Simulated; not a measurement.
What does this script print? It uses the program's Python interface.

Script `run_deck.py`:
```python
# -*- coding: utf-8 -*-
'''C3H7FSi through the session interface.'''

import dft as az
import numpy as np
import pandas as pd

DECK = '''
crystal:
  periodic: [false, false, false]
  atoms:
    - { symbol: C, position_ang: [0.2751, 1.5372, -0.2692] }
    - { symbol: C, position_ang: [0.11, 0.2708, 0.0115] }
    - { symbol: C, position_ang: [1.0179, -0.407, 0.9571] }
    - { symbol: Si, position_ang: [-1.1305, -0.8118, -0.7352] }
    - { symbol: F, position_ang: [-2.0928, 0.071, -1.7342] }
    - { symbol: H, position_ang: [-0.4487, 2.0966, -0.9752] }
    - { symbol: H, position_ang: [1.0287, 2.2017, 0.1684] }
    - { symbol: H, position_ang: [0.5439, -0.8056, 1.8198] }
    - { symbol: H, position_ang: [1.6011, -1.2027, 0.5189] }
    - { symbol: H, position_ang: [1.7996, 0.2888, 1.3937] }
    - { symbol: H, position_ang: [-0.5826, -1.9221, -1.4806] }
    - { symbol: H, position_ang: [-2.0448, -1.3721, 0.359] }
basis:
  gaussian: { orbitals: def2-SVP }
hamiltonian:
  xc: b3lyp
output:
  forces: true
'''

session = az.Session.from_yaml(DECK)
report = session.plan(threads=1).execute().report

print('reference energy %16.6f eV' % report['reference_energy_ev'])
print('total energy     %16.6f eV' % report['free_energy_ev'])
print('occupied orbitals outside the frozen core (up, down):', report['n_occupied'], ' frozen:', report['n_frozen'], ' virtual:', report['n_virtual'])
symbols = ['C', 'C', 'C', 'Si', 'F', 'H', 'H', 'H', 'H', 'H', 'H', 'H']
field = report['mean_field']
print('<S^2> =', round(abs(field['state']['spin_squared']), 4), ' all-electron relativity setting:', field['relativity'])
print('passes:', field['passes'])
if 'symmetry' in field:
    print('occupied orbitals by irrep:', field['symmetry']['occupied'])

forces = np.array(report['forces_ev_ang'])
print('largest force', round(float(np.linalg.norm(forces, axis=1).max()), 4), 'eV/A, rms', round(float(np.sqrt((forces ** 2).mean())), 4))
charges = report['charge_distribution']
table = pd.DataFrame({'atom': symbols, 'mulliken': charges['mulliken_charges_e'], 'lowdin': charges['lowdin_charges_e']})
print(table.round(3).to_string())
print('dipole (e A):', np.round(charges['dipole_moment_e_ang'], 4) + 0.0)
```

```console
$ python run_deck.py
reference energy    -13814.018466 eV
total energy        -13814.018466 eV
occupied orbitals outside the frozen core (up, down): [24, 24]  frozen: 0  virtual: [85, 85]
<S^2> = 0.0  all-electron relativity setting: none
passes: {'evaluations': 15, 'products': 12}
occupied orbitals by irrep: [{'A': 24}, {'A': 24}]
largest force 4.0797 eV/A, rms 1.0401
   atom  mulliken  lowdin
0     C    -0.045   0.025
1     C    -0.257  -0.221
2     C     0.063   0.047
3    Si     0.719   0.350
4     F    -0.357  -0.050
5     H     0.041   0.021
6     H     0.019   0.001
7     H     0.020  -0.000
8     H     0.022   0.006
9     H     0.010   0.016
10    H    -0.114  -0.096
11    H    -0.122  -0.099
dipole (e A): [ 0.354  -0.0711  0.2399]
```

Caveats:
- Total energies depend on the basis set; only differences at equal settings carry meaning.
- The geometry is a force-field or estimated start, not a minimum of this method, and the basis set is short of its limit.
- The Löwdin charges here are taken after orthogonalising the functions within each atom; they differ from plain Löwdin charges, and their signs can be unphysical.
- b3lyp holds the VWN-RPA fit, as in Gaussian; the form of ORCA and Turbomole is b3lyp5.
- Wall time of the script: 4.4 s on 1 thread of Arm Neoverse V2, on a shared host, peak memory 0.31 GiB.
